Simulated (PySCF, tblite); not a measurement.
# FGeH₅O, a complex of two parts: NMR shifts, interaction energy, infrared bands, spin-spin couplings and core binding energies, part 2 of 4

tblite 0.8.0 and PySCF 2.14.0. Atoms count from 0, parts from 1.

## 5. Coupled-cluster interaction energy: CCSD(T) and MP2

The job: settings as JSON, then the geometry in Å.

```
{"job": {"kind": "intercc", "basis": "aug-cc-pVDZ", "basis_mid": "aug-cc-pVTZ", "basis_large": "aug-cc-pVQZ"}, "charge": 0, "multiplicity": 1, "parts": [{"atoms": "0-4", "charge": 0, "multiplicity": 1}, {"atoms": "5-7", "charge": 0, "multiplicity": 1}]}
Ge    -0.001783    -0.130462    -0.146471
F      0.265785     1.326128     0.804064
H      0.250521    -1.307446     0.796256
H      1.034772    -0.037588    -1.274910
H     -1.440262    -0.043899    -0.661157
O     -1.775917     0.447716     2.519957
H     -1.110824     1.087667     2.238960
H     -2.598510     0.940085     2.563756
```

Method: CCSD(T)/aug-cc-pVDZ and MP2/aug-cc-pVTZ, aug-cc-pVQZ counterpoise interaction energy, frozen core, gas phase.

The log of the run:

```text
part 1, own basis, geometry of the cluster
final grid: 40760 points
cycle   1  E = -2176.5948591721  dE = -8.667e-01  |g| = 5.601e-01  |ddm| = 3.871e+00
cycle   2  E = -2176.6369313107  dE = -4.207e-02  |g| = 4.109e-01  |ddm| = 1.150e+00
cycle   3  E = -2176.6586949771  dE = -2.176e-02  |g| = 3.345e-02  |ddm| = 4.112e-01
cycle   4  E = -2176.6591615320  dE = -4.666e-04  |g| = 1.104e-02  |ddm| = 1.186e-01
cycle   5  E = -2176.6591883693  dE = -2.684e-05  |g| = 3.352e-03  |ddm| = 2.638e-02
cycle   6  E = -2176.6591907400  dE = -2.371e-06  |g| = 5.946e-04  |ddm| = 7.332e-03
cycle   7  E = -2176.6591909585  dE = -2.185e-07  |g| = 2.022e-04  |ddm| = 1.880e-03
cycle   8  E = -2176.6591909843  dE = -2.583e-08  |g| = 3.783e-05  |ddm| = 8.221e-04
cycle   9  E = -2176.6591909852  dE = -8.490e-10  |g| = 5.031e-06  |ddm| = 1.858e-04
converged SCF energy = -2176.6591909852

part 2, own basis, geometry of the cluster
final grid: 21952 points
cycle   1  E = -76.0243664761  dE = -1.521e-01  |g| = 4.358e-01  |ddm| = 2.787e+00
cycle   2  E = -76.0496611426  dE = -2.529e-02  |g| = 2.609e-01  |ddm| = 7.439e-01
cycle   3  E = -76.0600786841  dE = -1.042e-02  |g| = 2.575e-02  |ddm| = 2.811e-01
cycle   4  E = -76.0602312665  dE = -1.526e-04  |g| = 5.741e-03  |ddm| = 3.223e-02
cycle   5  E = -76.0602455581  dE = -1.429e-05  |g| = 1.210e-03  |ddm| = 1.044e-02
cycle   6  E = -76.0602464867  dE = -9.286e-07  |g| = 2.281e-04  |ddm| = 2.717e-03
cycle   7  E = -76.0602465246  dE = -3.797e-08  |g| = 3.558e-05  |ddm| = 7.352e-04
cycle   8  E = -76.0602465254  dE = -7.793e-10  |g| = 4.304e-06  |ddm| = 1.047e-04
converged SCF energy = -76.0602465254

part 1, own basis, relaxed alone
final grid: 40760 points
cycle   1  E = -2176.5971772543  dE = -8.532e-01  |g| = 5.545e-01  |ddm| = 3.868e+00
cycle   2  E = -2176.6385767810  dE = -4.140e-02  |g| = 4.024e-01  |ddm| = 1.140e+00
cycle   3  E = -2176.6593784948  dE = -2.080e-02  |g| = 3.322e-02  |ddm| = 4.045e-01
cycle   4  E = -2176.6598349635  dE = -4.565e-04  |g| = 1.077e-02  |ddm| = 1.181e-01
cycle   5  E = -2176.6598606502  dE = -2.569e-05  |g| = 3.279e-03  |ddm| = 2.611e-02
cycle   6  E = -2176.6598628419  dE = -2.192e-06  |g| = 5.623e-04  |ddm| = 7.146e-03
cycle   7  E = -2176.6598630311  dE = -1.893e-07  |g| = 1.877e-04  |ddm| = 1.720e-03
cycle   8  E = -2176.6598630532  dE = -2.206e-08  |g| = 3.667e-05  |ddm| = 7.437e-04
cycle   9  E = -2176.6598630540  dE = -8.131e-10  |g| = 4.912e-06  |ddm| = 1.792e-04
converged SCF energy = -2176.6598630540

part 2, own basis, relaxed alone
final grid: 21952 points
cycle   1  E = -76.0245233108  dE = -1.479e-01  |g| = 4.359e-01  |ddm| = 2.791e+00
cycle   2  E = -76.0498615553  dE = -2.534e-02  |g| = 2.605e-01  |ddm| = 7.448e-01
cycle   3  E = -76.0602375452  dE = -1.038e-02  |g| = 2.575e-02  |ddm| = 2.809e-01
cycle   4  E = -76.0603895351  dE = -1.520e-04  |g| = 5.727e-03  |ddm| = 3.219e-02
cycle   5  E = -76.0604037478  dE = -1.421e-05  |g| = 1.204e-03  |ddm| = 1.042e-02
cycle   6  E = -76.0604046652  dE = -9.174e-07  |g| = 2.269e-04  |ddm| = 2.695e-03
cycle   7  E = -76.0604047026  dE = -3.738e-08  |g| = 3.531e-05  |ddm| = 7.322e-04
cycle   8  E = -76.0604047034  dE = -7.596e-10  |g| = 4.202e-06  |ddm| = 1.044e-04
converged SCF energy = -76.0604047034

cluster
final grid: 7720 points
cycle   1  E = -2252.7238242617  dE = -2.530e-03  |g| = 1.905e-02  |ddm| = 6.667e-01
cycle   2  E = -2252.7240305613  dE = -2.063e-04  |g| = 7.150e-03  |ddm| = 8.187e-02
cycle   3  E = -2252.7240660082  dE = -3.545e-05  |g| = 1.942e-03  |ddm| = 2.611e-02
cycle   4  E = -2252.7240677823  dE = -1.774e-06  |g| = 8.241e-04  |ddm| = 5.195e-03
cycle   5  E = -2252.7240679784  dE = -1.961e-07  |g| = 1.908e-04  |ddm| = 1.852e-03
cycle   6  E = -2252.7240679942  dE = -1.578e-08  |g| = 5.818e-05  |ddm| = 5.332e-04
cycle   7  E = -2252.7240679953  dE = -1.149e-09  |g| = 1.971e-05  |ddm| = 1.669e-04
cycle   8  E = -2252.7240679955  dE = -1.596e-10  |g| = 3.755e-06  |ddm| = 6.660e-05
converged SCF energy = -2252.7240679955

part 1 in the basis of the cluster
final grid: 7720 points
cycle   1  E = -2176.6593744580  dE = -1.878e-04  |g| = 2.905e-03  |ddm| = 5.710e-01
cycle   2  E = -2176.6593766497  dE = -2.192e-06  |g| = 3.764e-04  |ddm| = 5.788e-02
cycle   3  E = -2176.6593766897  dE = -3.995e-08  |g| = 9.999e-05  |ddm| = 7.565e-03
cycle   4  E = -2176.6593766907  dE = -9.800e-10  |g| = 1.501e-05  |ddm| = 2.934e-04
converged SCF energy = -2176.6593766907

part 2 in the basis of the cluster
final grid: 7720 points
cycle   1  E = -76.0603114594  dE = -6.496e-05  |g| = 1.573e-03  |ddm| = 1.993e-01
cycle   2  E = -76.0603122851  dE = -8.257e-07  |g| = 1.970e-04  |ddm| = 2.321e-02
cycle   3  E = -76.0603123024  dE = -1.737e-08  |g| = 2.139e-05  |ddm| = 3.667e-03
cycle   4  E = -76.0603123026  dE = -1.809e-10  |g| = 1.131e-05  |ddm| = 1.995e-04
converged SCF energy = -76.0603123026

Interaction energy (kcal/mol)
  counterpoise       -4.274
  uncorrected        -5.408
  dispersion part     0.000
  deformation         0.209
  binding            -4.065

Decomposition of the uncorrected value (kcal/mol)
  electrostatic      -7.603
  Pauli               6.434
  orbital            -1.740
  dispersion          0.000
  correlation        -2.500

Charge of each part in the cluster: 0.005 -0.005
part 1, own basis, geometry of the cluster
final grid: 40760 points
cycle   1  E = -2176.6051610366  dE = -8.723e-01  |g| = 5.784e-01  |ddm| = 1.076e+01
cycle   2  E = -2176.6474454824  dE = -4.228e-02  |g| = 4.344e-01  |ddm| = 1.220e+00
cycle   3  E = -2176.6703678903  dE = -2.292e-02  |g| = 3.278e-02  |ddm| = 7.262e-01
cycle   4  E = -2176.6708445500  dE = -4.767e-04  |g| = 9.330e-03  |ddm| = 1.165e-01
cycle   5  E = -2176.6708677253  dE = -2.318e-05  |g| = 3.583e-03  |ddm| = 2.693e-02
cycle   6  E = -2176.6708697213  dE = -1.996e-06  |g| = 6.994e-04  |ddm| = 1.477e-02
cycle   7  E = -2176.6708699579  dE = -2.367e-07  |g| = 2.187e-04  |ddm| = 2.570e-03
cycle   8  E = -2176.6708699883  dE = -3.042e-08  |g| = 4.733e-05  |ddm| = 7.308e-04
cycle   9  E = -2176.6708699897  dE = -1.323e-09  |g| = 6.710e-06  |ddm| = 2.052e-04
cycle  10  E = -2176.6708699897  dE = -3.456e-11  |g| = 1.113e-06  |ddm| = 2.539e-05
converged SCF energy = -2176.6708699897

part 2, own basis, geometry of the cluster
final grid: 21952 points
cycle   1  E = -76.0293346771  dE = -1.527e-01  |g| = 4.403e-01  |ddm| = 2.943e+00
cycle   2  E = -76.0548277051  dE = -2.549e-02  |g| = 2.638e-01  |ddm| = 6.931e-01
cycle   3  E = -76.0654344425  dE = -1.061e-02  |g| = 2.628e-02  |ddm| = 2.807e-01
cycle   4  E = -76.0655891352  dE = -1.547e-04  |g| = 5.932e-03  |ddm| = 3.206e-02
cycle   5  E = -76.0656038814  dE = -1.475e-05  |g| = 1.264e-03  |ddm| = 1.064e-02
cycle   6  E = -76.0656048752  dE = -9.938e-07  |g| = 2.450e-04  |ddm| = 2.738e-03
cycle   7  E = -76.0656049185  dE = -4.333e-08  |g| = 3.953e-05  |ddm| = 7.304e-04
cycle   8  E = -76.0656049195  dE = -9.848e-10  |g| = 5.079e-06  |ddm| = 1.195e-04
converged SCF energy = -76.0656049195

part 1, own basis, relaxed alone
final grid: 40760 points
cycle   1  E = -2176.6075304271  dE = -8.588e-01  |g| = 5.729e-01  |ddm| = 1.081e+01
cycle   2  E = -2176.6491491980  dE = -4.162e-02  |g| = 4.263e-01  |ddm| = 1.204e+00
cycle   3  E = -2176.6710995672  dE = -2.195e-02  |g| = 3.253e-02  |ddm| = 7.233e-01
cycle   4  E = -2176.6715658261  dE = -4.663e-04  |g| = 9.026e-03  |ddm| = 1.150e-01
cycle   5  E = -2176.6715880837  dE = -2.226e-05  |g| = 3.397e-03  |ddm| = 2.593e-02
cycle   6  E = -2176.6715898556  dE = -1.772e-06  |g| = 6.728e-04  |ddm| = 1.400e-02
cycle   7  E = -2176.6715900594  dE = -2.039e-07  |g| = 2.025e-04  |ddm| = 2.506e-03
cycle   8  E = -2176.6715900851  dE = -2.570e-08  |g| = 4.569e-05  |ddm| = 6.722e-04
cycle   9  E = -2176.6715900864  dE = -1.239e-09  |g| = 6.585e-06  |ddm| = 1.964e-04
cycle  10  E = -2176.6715900864  dE = -1.273e-11  |g| = 1.079e-06  |ddm| = 2.479e-05
converged SCF energy = -2176.6715900864

part 2, own basis, relaxed alone
final grid: 21952 points
cycle   1  E = -76.0295017003  dE = -1.486e-01  |g| = 4.405e-01  |ddm| = 2.948e+00
cycle   2  E = -76.0550384113  dE = -2.554e-02  |g| = 2.634e-01  |ddm| = 6.938e-01
cycle   3  E = -76.0656033520  dE = -1.056e-02  |g| = 2.628e-02  |ddm| = 2.805e-01
cycle   4  E = -76.0657574037  dE = -1.541e-04  |g| = 5.916e-03  |ddm| = 3.201e-02
cycle   5  E = -76.0657720666  dE = -1.466e-05  |g| = 1.258e-03  |ddm| = 1.062e-02
cycle   6  E = -76.0657730485  dE = -9.819e-07  |g| = 2.438e-04  |ddm| = 2.718e-03
cycle   7  E = -76.0657730911  dE = -4.266e-08  |g| = 3.925e-05  |ddm| = 7.263e-04
cycle   8  E = -76.0657730921  dE = -9.637e-10  |g| = 4.970e-06  |ddm| = 1.190e-04
converged SCF energy = -76.0657730921

cluster
final grid: 7720 points
cycle   1  E = -2252.7407467490  dE = -2.446e-03  |g| = 1.941e-02  |ddm| = 5.793e-01
cycle   2  E = -2252.7409571985  dE = -2.104e-04  |g| = 7.346e-03  |ddm| = 7.063e-02
cycle   3  E = -2252.7409937860  dE = -3.659e-05  |g| = 1.882e-03  |ddm| = 2.661e-02
cycle   4  E = -2252.7409955499  dE = -1.764e-06  |g| = 8.506e-04  |ddm| = 7.580e-03
cycle   5  E = -2252.7409957250  dE = -1.752e-07  |g| = 1.969e-04  |ddm| = 3.114e-03
cycle   6  E = -2252.7409957426  dE = -1.754e-08  |g| = 4.488e-05  |ddm| = 6.178e-04
cycle   7  E = -2252.7409957435  dE = -9.131e-10  |g| = 2.062e-05  |ddm| = 1.688e-04
converged SCF energy = -2252.7409957435

part 1 in the basis of the cluster
final grid: 7720 points
cycle   1  E = -2176.6709151629  dE = -4.987e-05  |g| = 1.422e-03  |ddm| = 3.414e-01
cycle   2  E = -2176.6709156252  dE = -4.623e-07  |g| = 1.567e-04  |ddm| = 2.948e-02
cycle   3  E = -2176.6709156323  dE = -7.162e-09  |g| = 1.426e-05  |ddm| = 3.302e-03
cycle   4  E = -2176.6709156324  dE = -5.639e-11  |g| = 7.714e-06  |ddm| = 1.210e-04
converged SCF energy = -2176.6709156324

part 2 in the basis of the cluster
final grid: 7720 points
cycle   1  E = -76.0656328106  dE = -2.806e-05  |g| = 1.006e-03  |ddm| = 3.971e-01
cycle   2  E = -76.0656331380  dE = -3.273e-07  |g| = 1.229e-04  |ddm| = 4.188e-02
cycle   3  E = -76.0656331446  dE = -6.680e-09  |g| = 1.093e-05  |ddm| = 5.685e-03
cycle   4  E = -76.0656331447  dE = -5.893e-11  |g| = 4.126e-06  |ddm| = 2.319e-04
converged SCF energy = -76.0656331447

Interaction energy (kcal/mol)
  counterpoise       -4.498
  uncorrected        -5.278
  dispersion part     0.000
  deformation         0.272
  binding            -4.226

Decomposition of the uncorrected value (kcal/mol)
  electrostatic      -7.633
  Pauli               6.485
  orbital            -1.691
  dispersion          0.000
  correlation        -2.438

Charge of each part in the cluster: 0.005 -0.005
part 1 in the basis of the cluster: E(HF) = -2176.558333245  E2 = -0.342142572  E(CCSD corr) = -0.364979892  (T) = -0.009070112
part 2 in the basis of the cluster: E(HF) = -76.041302644  E2 = -0.220153045  E(CCSD corr) = -0.227880846  (T) = -0.005316790
cluster: E(HF) = -2252.604375142  E2 = -0.563930966  E(CCSD corr) = -0.594324641  (T) = -0.014707826

Counterpoise interaction energy (kcal/mol)
  hf_small                  -2.974
  mp2_small                 -4.000
  ccsd_small                -3.893
  ccsdt_small               -4.094
  hf_large                  -2.791
  mp2_large                 -4.498
  hf_middle                 -2.748
  mp2_middle                -4.274
  scs_mp2_large             -3.944
  mp2_limit                 -4.630
  ccsdt_less_mp2            -0.094
  ccsdt_limit_estimate      -4.724
  bsse_mp2_large             0.781
```

It took 11 min on 1 thread of Arm Neoverse N1, shared host; peak memory 2.2 GiB.

Contacts at this geometry (a selection, picked against the atoms' radii; other short pairs can be missing):

| atoms | distance (Å) | kind (by distance and angle) | angle (°) |
| --- | --- | --- | --- |
| H6···F1 | 2.00 | hydrogen bond | 140 |
| Ge0···O5 | 3.25 | tetrel bond | 164 |

Differences are taken before rounding.

```csv
method,interaction energy (kcal/mol),"from CCSD(T), limit estimate (kcal/mol)"
HF/aug-cc-pVDZ,-2.97,+1.75
MP2/aug-cc-pVDZ,-4.00,+0.72
CCSD/aug-cc-pVDZ,-3.89,+0.83
CCSD(T)/aug-cc-pVDZ,-4.09,+0.63
HF/aug-cc-pVQZ,-2.79,+1.93
MP2/aug-cc-pVQZ,-4.50,+0.23
SCS-MP2/aug-cc-pVQZ,-3.94,+0.78
"MP2, extrapolated",-4.63,+0.09
"CCSD(T), limit estimate",-4.72,0
```

These energies keep the parts at their geometry in the cluster; deforming them to it costs 0.27 kcal/mol (MP2).

(Continued in part 3 of 4.)
